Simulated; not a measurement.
# La2OF2: one candidate of a structure search, part 2 of 2

The task: take a trial cell of La2OF2 to zero force and stress.

DFT PBE, scalar-relativistic, plane waves, PAW. Earlier steps stand in the parts before.

## 4. Final relaxation

The end of the coarse run is made exact in the group found at a tolerance of 0.06 Å and reduced to its primitive cell.

input.yaml reads:

```yaml
crystal:
  lattice:
    - [-2.3632068218, 2.3632068218, 3.8493070279]
    - [2.3632068218, -2.3632068218, 3.8493070279]
    - [2.3632068218, 2.3632068218, -3.8493070279]
  atoms:
    - { symbol: La, position: [0.75, 0.25, 0.5] }
    - { symbol: La, position: [0.25, 0.75, 0.5] }
    - { symbol: O, position: [0.0, 0.0, 0.0] }
    - { symbol: F, position: [0.3462091116, 0.3462091116, 0.0] }
    - { symbol: F, position: [0.6537908884, 0.6537908884, 0.0] }
basis:
  ecutwfc: 420
kpoints:
  mp_grid: { grid: [12, 12, 12] }
hamiltonian:
  xc: pbe
scf:
  occupations: { method: gaussian, width: 0.1 }
output:
  forces: true
  stress: true
  eigenvalues: true
  write_density: true
  write_potential: true
  elf: true
  volumetric_format: npy
relax:
  adjacent_minimum: "off"
  f_tol: 0.01
  max_steps: 80
  cell: { stress_tol: 0.05 }
```

Command:

```console
$ dft run input.yaml --threads 1 --pin off --max-ram 2560MiB --backend cpu --events-out ev --progress --plain --runs-dir out
```

Log:

```text
Warning: RAYON_NUM_THREADS=1 ignored (pool sized by the plan → 1); use --threads N
Engine: dft, x86_64-unknown-linux-gnu
Pseudopotentials: kind: paw
Pseudopotential: La, paw, valence charge 11, recommended cutoff 420 eV (normal), La.paw
Pseudopotential: O, paw, valence charge 6, recommended cutoff 420 eV (normal), O.paw
Pseudopotential: F, paw, valence charge 7, recommended cutoff 420 eV (normal), F.paw
Functional definition: PBE
  parameter kappa = 0.804
  parameter beta = 0.06672455060314922
  exchange = pbe_x(kappa = kappa, mu = beta*pi^2/3)
  correlation = pbe_c(beta = beta)
Crystal: 5 atoms, lattice volume = 85.990 Å³
Basis set: ecut = 420 eV, 1645 PW (Γ), exchange–correlation on 72×72×72 points (8 copies of the dense FFT grid, shifted against one another)
Bands: 26, of which v1, the nominal top of the filled ones, is band 21 counted from 1 (20 counted from 0)
Symmetry: 16 space group operations
Space group: I4/mmm (ITA 139), of the structure as read, at distance tolerance 4.4e-5 Å
k-points: 163 of 1728
Non-local potential: La, projectors of the file, l = 0: 3, l = 1: 2, l = 2: 2, l = 3: 3
Non-local potential: O, projectors of the file, l = 0: 2, l = 1: 2, l = 2: 1
Non-local potential: F, projectors of the file, l = 0: 2, l = 1: 2, l = 2: 1
PAW form: soft (Blöchl's): semilocal exchange-correlation on the pseudo side does not see the compensation charge
PAW one-centre angular grid: La, 590 points (default); XC on 64 Gauss nodes
PAW one-centre angular grid: O, 110 points (default); XC on 64 Gauss nodes
PAW one-centre angular grid: F, 110 points (default); XC on 64 Gauss nodes
Initial density: superposition of atomic densities (neutral atoms: chi_scale 0, normalization atom), corrected by the library's trained network
Initial wavefunctions: pseudopotential atomic-orbital guess
Functional: x = pbe(κ = 0.804, μ = 0.2195149727645171), c = pbe(β = 0.06672455060314922)
SCF iter   1: F=—  HF=-14689.136272 eV  |F-HF|=—  |Δ(HF+E_count)|=         —  Δρ=6.81e-3  dr2=4.81e-2  ethr=1.77e-3  ⟨swp⟩=4.5  Hψ=18333  notcnv=0
preconditioner: auto → Kerker (q_TF=auto, 2.421 Å⁻¹)  [metal: Δε(μ)=0.010 eV  Ē_g=11.482 eV  σ=0.100 eV  W_gap=0.06  n_scr=14 (ndim 8)  ℏωp=23.3 eV  f_vac=0.000  D(μ)=2.58/eV (n_scr^D=14)]
SCF iter   2: F=—  HF=-14689.128598 eV  |F-HF|=—  |Δ(HF+E_count)|=   7.67e-3  Δρ=3.50e-3  dr2=1.21e-2  ethr=1.14e-4  ⟨swp⟩=3.0  Hψ=8275  notcnv=0  defer=23
SCF iter   3: F=—  HF=-14689.127752 eV  |F-HF|=—  |Δ(HF+E_count)|=   8.46e-4  Δρ=1.56e-3  dr2=3.38e-3  ethr=2.87e-5  ⟨swp⟩=3.8  Hψ=8936  notcnv=0  defer=23
SCF iter   4: F=—  HF=-14689.127634 eV  |F-HF|=—  |Δ(HF+E_count)|=   1.18e-4  Δρ=1.02e-3  dr2=1.13e-3  ethr=8.05e-6  ⟨swp⟩=2.0  Hψ=5849  notcnv=0  defer=23
SCF iter   5: F=—  HF=-14689.127611 eV  |F-HF|=—  |Δ(HF+E_count)|=   2.31e-5  Δρ=7.67e-4  dr2=4.26e-4  ethr=2.69e-6  ⟨swp⟩=2.1  Hψ=6747  notcnv=0  defer=23
SCF iter   6: F=—  HF=-14689.127554 eV  |F-HF|=—  |Δ(HF+E_count)|=   5.72e-5  Δρ=1.73e-4  dr2=3.02e-5  ethr=1.01e-6  ⟨swp⟩=2.4  Hψ=6565  notcnv=0  defer=23
SCF iter   7: F=—  HF=-14689.127526 eV  |F-HF|=—  |Δ(HF+E_count)|=   2.75e-5  Δρ=4.86e-5  dr2=3.10e-6  ethr=7.18e-8  ⟨swp⟩=2.1  Hψ=6743  notcnv=0  defer=22
SCF iter   8: F=—  HF=-14689.127527 eV  |F-HF|=—  |Δ(HF+E_count)|=   7.21e-7  Δρ=1.43e-5  dr2=2.27e-7  ethr=7.39e-9  ⟨swp⟩=2.2  Hψ=7700  notcnv=0  defer=22
SCF iter   9: F=-14689.127527 eV  HF=-14689.127527 eV  |F-HF|=1.83e-9  |Δ(HF+E_count)|=   2.26e-8  Δρ=3.13e-6  dr2=1.38e-8  ethr=2.38e-10  ⟨swp⟩=15.2  Hψ=35675  notcnv=0
SCF 1 converged in 9 iterations: F = -14689.127527 eV  dr2 = 1.38e-8
relax step   1: F+E_penalty+E_count = -14689.12752706 eV  Δ(F+E_penalty+E_count) = +0.000e0 eV  max|allowed force component| = 3.224e-2 eV/Å  Δτ_max = 0.0000 Å  P = +0.046 GPa  Ω = 85.990 Å³  (9 SCF iters, dr2 threshold 1.00e-7 eV, accepted)
Crystal: 5 atoms, lattice volume = 85.840 Å³
Basis set: ecut = 420 eV, 1653 PW (Γ), exchange–correlation on 72×72×72 points (8 copies of the dense FFT grid, shifted against one another)
Initial density: handed on by an earlier stage of this run
Initial wavefunctions: those handed on with the density
iter 1 solved again at ethr=7.21e-6 eV; its pass at ethr=3.10e-3 eV (dr2=3.03e-3 eV) is discarded
SCF iter   1: F=—  HF=-14689.128301 eV  |F-HF|=—  |Δ(HF+E_count)|=         —  Δρ=1.51e-3  dr2=3.09e-3  ethr=7.21e-6  ⟨swp⟩=2.0  Hψ=29436  notcnv=0
preconditioner: auto → Kerker (q_TF=auto, 2.422 Å⁻¹)  [metal: Δε(μ)=0.005 eV  Ē_g=11.321 eV  σ=0.100 eV  W_gap=0.03  n_scr=14 (ndim 8)  ℏωp=23.4 eV  f_vac=0.000  D(μ)=2.67/eV (n_scr^D=14)]
SCF iter   2: F=—  HF=-14689.127808 eV  |F-HF|=—  |Δ(HF+E_count)|=   4.92e-4  Δρ=8.47e-4  dr2=1.05e-3  ethr=7.21e-6  ⟨swp⟩=1.5  Hψ=4340  notcnv=0
SCF iter   3: F=—  HF=-14689.127630 eV  |F-HF|=—  |Δ(HF+E_count)|=   1.78e-4  Δρ=6.25e-4  dr2=3.67e-4  ethr=2.49e-6  ⟨swp⟩=2.4  Hψ=7003  notcnv=0
SCF iter   4: F=—  HF=-14689.127528 eV  |F-HF|=—  |Δ(HF+E_count)|=   1.02e-4  Δρ=1.83e-4  dr2=3.14e-5  ethr=8.74e-7  ⟨swp⟩=2.0  Hψ=5453  notcnv=0
SCF iter   5: F=—  HF=-14689.127525 eV  |F-HF|=—  |Δ(HF+E_count)|=   3.36e-6  Δρ=6.20e-5  dr2=3.36e-6  ethr=7.47e-8  ⟨swp⟩=2.1  Hψ=5569  notcnv=0
SCF iter   6: F=—  HF=-14689.127526 eV  |F-HF|=—  |Δ(HF+E_count)|=   8.78e-7  Δρ=4.72e-5  dr2=1.37e-6  ethr=8.01e-9  ⟨swp⟩=2.0  Hψ=7356  notcnv=0
SCF iter   7: F=-14689.127525 eV  HF=-14689.127525 eV  |F-HF|=4.08e-8  |Δ(HF+E_count)|=   1.83e-7  Δρ=9.41e-6  dr2=6.32e-8  ethr=1.19e-9  ⟨swp⟩=13.1  Hψ=41993  notcnv=0
SCF 2 converged in 7 iterations: F = -14689.127525 eV  dr2 = 6.32e-8
relax step   2: F+E_penalty+E_count = -14689.12752542 eV  Δ(F+E_penalty+E_count) = +1.643e-6 eV  max|allowed force component| = 1.855e-2 eV/Å  Δτ_max = 0.0012 Å  P = -0.164 GPa  Ω = 85.840 Å³  energy of the carried Pulay correction = +3.919e-4 eV  (7 SCF iters, dr2 threshold 5.00e-7 eV, rejected (line search))
Crystal: 5 atoms, lattice volume = 85.873 Å³
iter 1 solved again at ethr=2.42e-6 eV; its pass at ethr=3.10e-3 eV (dr2=1.02e-3 eV) is discarded
SCF iter   1: F=—  HF=-14689.128880 eV  |F-HF|=—  |Δ(HF+E_count)|=         —  Δρ=8.98e-4  dr2=1.16e-3  ethr=2.42e-6  ⟨swp⟩=2.7  Hψ=28740  notcnv=0
preconditioner: auto → Kerker (q_TF=auto, 2.422 Å⁻¹)  [metal: Δε(μ)=0.012 eV  Ē_g=11.326 eV  σ=0.100 eV  W_gap=0.07  n_scr=14 (ndim 8)  ℏωp=23.4 eV  f_vac=0.000  D(μ)=2.90/eV (n_scr^D=14)]
SCF iter   2: F=—  HF=-14689.128695 eV  |F-HF|=—  |Δ(HF+E_count)|=   1.86e-4  Δρ=5.01e-4  dr2=3.80e-4  ethr=2.42e-6  ⟨swp⟩=1.5  Hψ=4329  notcnv=0
SCF iter   3: F=—  HF=-14689.128629 eV  |F-HF|=—  |Δ(HF+E_count)|=   6.52e-5  Δρ=3.92e-4  dr2=1.47e-4  ethr=9.04e-7  ⟨swp⟩=2.8  Hψ=7401  notcnv=0
SCF iter   4: F=—  HF=-14689.128605 eV  |F-HF|=—  |Δ(HF+E_count)|=   2.44e-5  Δρ=1.07e-4  dr2=1.16e-5  ethr=3.50e-7  ⟨swp⟩=2.0  Hψ=5471  notcnv=0
SCF iter   5: F=—  HF=-14689.128558 eV  |F-HF|=—  |Δ(HF+E_count)|=   4.67e-5  Δρ=3.24e-5  dr2=1.11e-6  ethr=2.77e-8  ⟨swp⟩=2.1  Hψ=5344  notcnv=0
SCF iter   6: F=—  HF=-14689.128559 eV  |F-HF|=—  |Δ(HF+E_count)|=   8.28e-7  Δρ=8.14e-6  dr2=6.81e-8  ethr=2.63e-9  ⟨swp⟩=2.1  Hψ=6852  notcnv=0
SCF iter   7: F=—  HF=-14689.128559 eV  |F-HF|=—  |Δ(HF+E_count)|=   4.24e-8  Δρ=3.60e-6  dr2=8.18e-9  ethr=1.62e-10  ⟨swp⟩=2.1  Hψ=7138  notcnv=0
SCF iter   8: F=—  HF=-14689.128559 eV  |F-HF|=—  |Δ(HF+E_count)|=   1.99e-9  Δρ=2.41e-6  dr2=3.75e-9  ethr=1.95e-11  ⟨swp⟩=2.0  Hψ=7435  notcnv=0
SCF iter   9: F=—  HF=-14689.128559 eV  |F-HF|=—  |Δ(HF+E_count)|=  3.51e-10  Δρ=4.24e-7  dr2=3.12e-10  ethr=8.92e-12  ⟨swp⟩=2.0  Hψ=6830  notcnv=0
SCF iter  10: F=-14689.128559 eV  HF=-14689.128559 eV  |F-HF|=1.82e-12  |Δ(HF+E_count)|=  4.18e-11  Δρ=1.33e-7  dr2=2.84e-11  ethr=1.00e-12  ⟨swp⟩=9.0  Hψ=26462  notcnv=0
SCF 3 converged in 10 iterations: F = -14689.128559 eV  dr2 = 2.84e-11
relax step   3: F+E_penalty+E_count = -14689.12855930 eV  Δ(F+E_penalty+E_count) = -1.032e-3 eV  max|allowed force component| = 2.599e-3 eV/Å  Δτ_max = 0.0015 Å  P = -0.008 GPa  Ω = 85.873 Å³  energy of the carried Pulay correction = +3.058e-4 eV  (10 SCF iters, accepted)
Initial wavefunctions: pseudopotential atomic-orbital guess (no wavefunctions were taken with the density)
iter 1 solved again at ethr=2.79e-8 eV; its pass at ethr=3.10e-3 eV (dr2=1.17e-5 eV) is discarded
SCF iter   1: F=—  HF=-14689.128208 eV  |F-HF|=—  |Δ(HF+E_count)|=         —  Δρ=3.73e-5  dr2=8.79e-8  ethr=2.79e-8  ⟨swp⟩=7.2  Hψ=35252  notcnv=0
preconditioner: auto → Kerker (q_TF=auto, 2.422 Å⁻¹)  [metal: Δε(μ)=0.009 eV  Ē_g=11.329 eV  σ=0.100 eV  W_gap=0.05  n_scr=14 (ndim 8)  ℏωp=23.4 eV  f_vac=0.000  D(μ)=2.84/eV (n_scr^D=14)]
SCF iter   2: F=—  HF=-14689.128168 eV  |F-HF|=—  |Δ(HF+E_count)|=   3.99e-5  Δρ=1.90e-5  dr2=2.45e-8  ethr=2.09e-10  ⟨swp⟩=2.5  Hψ=7958  notcnv=0
SCF iter   3: F=—  HF=-14689.128170 eV  |F-HF|=—  |Δ(HF+E_count)|=   1.76e-6  Δρ=3.63e-6  dr2=5.41e-9  ethr=5.83e-11  ⟨swp⟩=2.0  Hψ=7308  notcnv=0
SCF iter   4: F=—  HF=-14689.128170 eV  |F-HF|=—  |Δ(HF+E_count)|=   1.95e-8  Δρ=7.63e-7  dr2=4.55e-10  ethr=1.29e-11  ⟨swp⟩=2.1  Hψ=6700  notcnv=0
SCF iter   5: F=-14689.128170 eV  HF=-14689.128170 eV  |F-HF|=1.18e-10  |Δ(HF+E_count)|=  1.16e-10  Δρ=2.22e-7  dr2=3.77e-11  ethr=1.00e-12  ⟨swp⟩=7.1  Hψ=25657  notcnv=0
SCF 4 converged in 5 iterations: F = -14689.128170 eV  dr2 = 3.77e-11
relax step   4: F+E_penalty+E_count = -14689.12817014 eV  Δ(F+E_penalty+E_count) = +3.892e-4 eV  max|allowed force component| = 2.777e-3 eV/Å  Δτ_max = 0.0000 Å  P = -0.016 GPa  Ω = 85.873 Å³  stress off target by 2.32e-2 GPa  SCF on the basis re-selected at this cell (its energy is not comparable with the rows above)  (5 SCF iters)
basis re-selected at this cell: Δ(F+E_penalty+E_count) = +3.892e-4 eV, ΔP = -0.008 GPa vs the last step (what re-selecting the basis moved, of the pressure what is left beyond the Pulay correction that the steps carried, after the strain that the cell walked since its last selection, with what the two solves' SCF thresholds leave and, on support functions, any second-order correction that the steps lacked; it is no measure of the basis error at this ecutwfc). This SCF's stress stands 2.32e-2 GPa from its target on what of the cell is left free (relax.cell.stress_tol is 5.00e-2 GPa) and its largest allowed force component is 2.78e-3 eV/Å (relax.f_tol is 1.00e-2 eV/Å): within both
SCF converged after 5 iterations
Free energy (F): -14689.128170 eV
Harris-Foulkes:  -14689.128170 eV  (|F-HF|=1.18e-10)
Internal energy: -14689.113989 eV  (E = F + TS)
E sigma→0 (E₀):  -14689.121079 eV
Entropy (-TS):   -0.014181 eV (-2.836 meV/atom)
Fermi energy:    12.649767 eV
--- Per-component energies (eV) ---
  E_band       = -70.026210
  E_kinetic    = 973.708902
  E_local      = -2042.198178  (includes V_loc(G=0)·N_el)
  E_nonlocal   = 388.110954
  E_hartree    = 750.586027
  E_xc         = -513.201472
  E_vxc        = -595.475585  (∫ρ·V_xc dr)
  E_paw        = -11392.582636  (= ΣΔE_a)
  E_vpaw       = -295.350691  (= ΣTr[D̂ρ^β])
  E_aug_tail   = 0.006490  (compensation charges beyond the density's cutoff)
  E_ewald      = -2853.544075
  E_smearing   = -0.014181  (= −TS)
  E_closure    = 0.000000  (closes the sum)
  Σ components = -14689.128170   (vs F -14689.128170, Δ=0.00e0)
--- Forces (eV/Å), atoms counted from 1 ---
  atom   1  La    -0.00000000    -0.00000000     0.00000000
  atom   2  La     0.00000000     0.00000000     0.00000000
  atom   3  O      0.00000000     0.00000000    -0.00000000
  atom   4  F      0.00000000    -0.00000000     0.00277714
  atom   5  F     -0.00000000     0.00000000    -0.00277714
  max |Σ_I F_I| component: 3.25e-19 eV/Å
--- Stress (GPa, compression-positive) ---
       -0.023177       0.000000      -0.000000
        0.000000      -0.023177      -0.000000
       -0.000000      -0.000000      -0.001012
  P = ⅓ Tr σ = -0.0158 GPa (-0.158 kbar)
--- Band table (eV; the first three rows and the last of 163) ---
  k-point 0: bands = ["-21.3836", "-20.7708", "-13.6218", "-13.6089", "-5.7981", "-5.7981", "-5.0172", "-4.8174", "-4.5891", "-4.2589", "-4.2589", "4.1929", "4.5103", "4.5103", "5.5129", "5.6635", "5.6635", "8.7112", "8.7112", "9.5726", "10.6864", "11.9102", "13.5144", "13.6402", "13.6402", "13.6536"]
  k-point 1: bands = ["-21.3628", "-20.7869", "-13.6532", "-13.6223", "-5.7614", "-5.6866", "-5.0613", "-4.8426", "-4.5739", "-4.2822", "-4.2326", "4.1570", "4.5046", "4.5503", "5.2999", "5.6082", "5.8240", "8.6472", "8.7217", "9.5698", "10.8908", "11.9458", "13.5242", "13.6276", "13.6475", "13.6503"]
  k-point 2: bands = ["-21.3050", "-20.8304", "-13.7406", "-13.6584", "-5.6566", "-5.3704", "-5.1925", "-4.9086", "-4.5376", "-4.3263", "-4.1615", "4.1058", "4.4751", "4.5961", "5.0173", "5.4400", "5.9662", "8.5352", "8.7679", "9.5556", "11.4135", "12.0236", "13.5444", "13.5864", "13.6410", "13.6448"]
  k-point 162: bands = ["-21.3243", "-20.8165", "-13.9512", "-13.2943", "-5.9641", "-5.8981", "-5.8981", "-4.2898", "-4.1959", "-4.1959", "-4.1193", "4.3325", "5.0085", "5.0085", "5.3233", "5.3233", "5.5968", "9.1596", "9.1596", "9.3977", "11.0313", "12.9110", "13.2906", "13.3736", "13.4921", "13.4921"]
--- Relaxed structure (3 steps of the walk, 2 accepted, 1 SCFs on fresh bases) ---
  F+E_penalty+E_count = -14689.12817014 eV   max|allowed force component| = 2.777e-3 eV/Å   (the final SCF, on the basis selected at the relaxed cell)
  cell:  # Å, volume = 85.8726 Å³
    - [-2.3657471637429834, 2.3657471637429834, 3.835817628328519]
    - [2.3657471637429834, -2.3657471637429834, 3.835817628328519]
    - [2.3657471637429834, 2.3657471637429834, -3.835817628328519]
  atoms:
    - { symbol: La, position: [0.75, 0.25000000000000006, 0.5] }
    - { symbol: La, position: [0.25000000000000006, 0.75, 0.5] }
    - { symbol: O, position: [-5.63323301896754e-21, -5.633233018967539e-21, 2.037411544581083e-36] }
    - { symbol: F, position: [0.34640864408116406, 0.34640864408116406, 1.9601486216204704e-36] }
    - { symbol: F, position: [0.6535913559188358, 0.6535913559188358, -1.3578291891850742e-36] }
```

Run time: 5.8 min. Hardware: 1 thread of Intel Xeon at 2.50GHz (Skylake/Cascade Lake), shared host; peak memory 0.62 GiB.

Relaxation path:

```csv
step,E - E(step 1) (eV/cell),largest force component (eV/Å),pressure (GPa),volume (Å³)
1,0.0000,0.0322,0.05,85.99
2,0.0000,0.0186,-0.16,85.84
3,-0.0010,0.0026,-0.01,85.87
4,-0.0006,0.0028,-0.02,85.87
```

Step 1 is the start. Step 4 repeats the geometry before it on a plane-wave basis chosen anew for that cell, so its energy need not be comparable with the rows above. Step 2 was tried and not accepted.

Lengths and angles in the start's conventional setting:

|  | before | after | change |
| --- | --- | --- | --- |
| a (Å) | 4.726 | 4.731 | +0.1 % |
| b (Å) | 4.726 | 4.731 | +0.1 % |
| c (Å) | 7.699 | 7.672 | -0.4 % |
| volume (Å³/atom) | 17.20 | 17.17 | -0.1 % |
| shortest distance (Å) | 2.368 | 2.357 | -0.5 % |
| space group (0.01 Å) | I4/mmm | I4/mmm | same |

Forces and stress were held to the start's 16 operations: a distortion of lower symmetry was not tested.

The maps below are laid out on this run's own conventional cell (a, b, c = 4.731, 4.731, 7.672 Å).

Density in a lattice plane of the grid's cell (edges 4.73 and 7.67 Å, at 0.000 of the third edge), which holds La and O and F.

Ten even steps from '0' (0.04 e/Å³) to '9' (14.02 e/Å³):
```
32000000000002
00000000000000
00000001000000
00000011100000
00000110110000
52000011100002
95100001000015
42000000000002
00000000000000
00000000000000
00000000000000
42000000000002
95100001000015
52000011100002
00000110110000
00000011100000
00000001000000
00000000000000
32000000000002
53000000000003
```
Columns run along the first of these edges and rows up along the second, over one cell in 14 and 20 even steps from the bottom left corner. Atoms in the plane (fractional): La at (0.50, 0.75), La at (0.50, 0.25), O at (0.00, 0.00), F at (0.00, 0.35), F at (0.00, 0.65).

ELF in the same plane.

Values, 12 rows by 8 columns:
```
0.83 0.74 0.14 0.24 0.54 0.24 0.14 0.74
0.10 0.08 0.16 0.82 0.77 0.82 0.15 0.08
0.74 0.38 0.30 0.70 0.00 0.70 0.30 0.39
0.48 0.80 0.10 0.81 0.77 0.81 0.09 0.80
0.81 0.71 0.05 0.25 0.54 0.26 0.05 0.71
0.03 0.03 0.02 0.12 0.21 0.12 0.02 0.03
0.81 0.71 0.05 0.26 0.54 0.25 0.05 0.71
0.48 0.80 0.09 0.81 0.77 0.81 0.10 0.80
0.74 0.39 0.30 0.70 0.00 0.70 0.30 0.38
0.10 0.08 0.15 0.82 0.77 0.82 0.16 0.08
0.83 0.74 0.14 0.24 0.54 0.24 0.14 0.74
0.26 0.81 0.39 0.14 0.21 0.14 0.39 0.81
```
Columns run along the first of these edges and rows up along the second, over one cell in 8 and 12 even steps from the bottom left corner. Atoms in the plane (fractional): La at (0.50, 0.75), La at (0.50, 0.25), O at (0.00, 0.00), F at (0.00, 0.35), F at (0.00, 0.65).

Both are smooth fields of the valence electrons: close to the nuclei they are not physical.

The highest ELF values outside the cores: 0.84 in the shell around O, 0.6 Å from O; 0.82 in the shell around F, 0.6 Å from F.

## 5. Changed: n_extra_bands 8, scf.algorithm density_mixing

input.yaml reads:

```yaml
crystal:
  lattice:
    - [-2.3657471637, 2.3657471637, 3.8358176283]
    - [2.3657471637, -2.3657471637, 3.8358176283]
    - [2.3657471637, 2.3657471637, -3.8358176283]
  atoms:
    - { symbol: La, position: [0.75, 0.25, 0.5] }
    - { symbol: La, position: [0.25, 0.75, 0.5] }
    - { symbol: O, position: [0.0, 0.0, 0.0] }
    - { symbol: F, position: [0.3464086441, 0.3464086441, 0.0] }
    - { symbol: F, position: [0.6535913559, 0.6535913559, 0.0] }
basis:
  ecutwfc: 420
kpoints:
  mp_grid: { grid: [12, 12, 12] }
hamiltonian:
  xc: pbe
scf:
  occupations: { method: gaussian, width: 0.1 }
  n_extra_bands: 8
  algorithm: density_mixing
output:
  forces: true
  eigenvalues: true
  stress: true
```

Command:

```console
$ dft run input.yaml --threads 1 --pin off --max-ram 2560MiB --backend cpu --events-out ev --progress --plain --runs-dir out
```

Log, shortened:

```text
Warning: RAYON_NUM_THREADS=1 ignored (pool sized by the plan → 1); use --threads N
scf.n_extra_bands = 8 over 21 filled bands (N_el = 42.0): the run solves 29 bands
[...]
[... 5 set-up lines as earlier in the session ...]
[...]
Crystal: 5 atoms, lattice volume = 85.873 Å³
Basis set: ecut = 420 eV, 1653 PW (Γ), exchange–correlation on 72×72×72 points (8 copies of the dense FFT grid, shifted against one another)
Bands: 29, of which v1, the nominal top of the filled ones, is band 21 counted from 1 (20 counted from 0)
[... 2 set-up lines as earlier in the session ...]
[...]
SCF iter   9: F=-14689.128170 eV  HF=-14689.128170 eV  |F-HF|=2.54e-9  |Δ(HF+E_count)|=   2.07e-8  Δρ=3.16e-6  dr2=1.40e-8  ethr=2.38e-10  ⟨swp⟩=11.8  Hψ=23904  notcnv=0
[...]
SCF converged after 9 iterations
Free energy (F): -14689.128170 eV
[...]
E sigma→0 (E₀):  -14689.121079 eV
Entropy (-TS):   -0.014182 eV (-2.836 meV/atom)
Fermi energy:    12.649752 eV
[...]
--- Forces (eV/Å), atoms counted from 1 ---
  atom   1  La     0.00000000     0.00000000     0.00000000
  atom   2  La     0.00000000     0.00000000     0.00000000
  atom   3  O      0.00000000     0.00000000    -0.00000000
  atom   4  F     -0.00000000    -0.00000000     0.00274237
  atom   5  F     -0.00000000     0.00000000    -0.00274237
[...]
--- Stress (GPa, compression-positive) ---
       -0.023126      -0.000000       0.000000
       -0.000000      -0.023126       0.000000
        0.000000       0.000000      -0.000914
  P = ⅓ Tr σ = -0.0157 GPa (-0.157 kbar)
--- Band table (eV; the first three rows and the last of 163) ---
[...]
```

It took 88 s on 1 thread of Intel Xeon at 2.50GHz (Skylake/Cascade Lake), shared host; peak memory 0.6 GiB.

| run | ending | energy change | pressure (GPa) | gap (eV) | force (eV/Å) | cycles | time |
| --- | --- | --- | --- | --- | --- | --- | --- |
| step 4 | converged | 0 | 0.0 | 0.00 | 0.00 | - | 5.8 min |
| variant | converged | 0.0 meV/atom | 0.0 | 0.00 | 0.00 | 9 | 88 s |


## 6. Summary of results

What follows sums up all 2 parts. Changes of volume or cell count from the first structure of part 1.

| quantity | value |
| --- | --- |
| symmetry at the end (tolerance 0.05 Å) | space group I4/mmm (No. 139) |
| conventional cell | a = 4.731 Å, b = 4.731 Å, c = 7.672 Å, α = 90.00°, β = 90.00°, γ = 90.00° |
| volume | 17.17 Å³/atom |
| energy over the elements (uncorrected; H, N, O, F and Cl as molecules) | -2.55 eV/atom |
| gap on the mesh | none (metal) |

In words: The space group I4/mmm (No. 139) is kept, and the volume per atom shrinks by 5.1 % from the first guess. It lies below the elements, which doesn't yet make it stable: competing phases were not computed in this session. No finished test with a distortion of lower symmetry is shown, so the end may be a saddle point. The runs treat La without spin-orbit coupling.
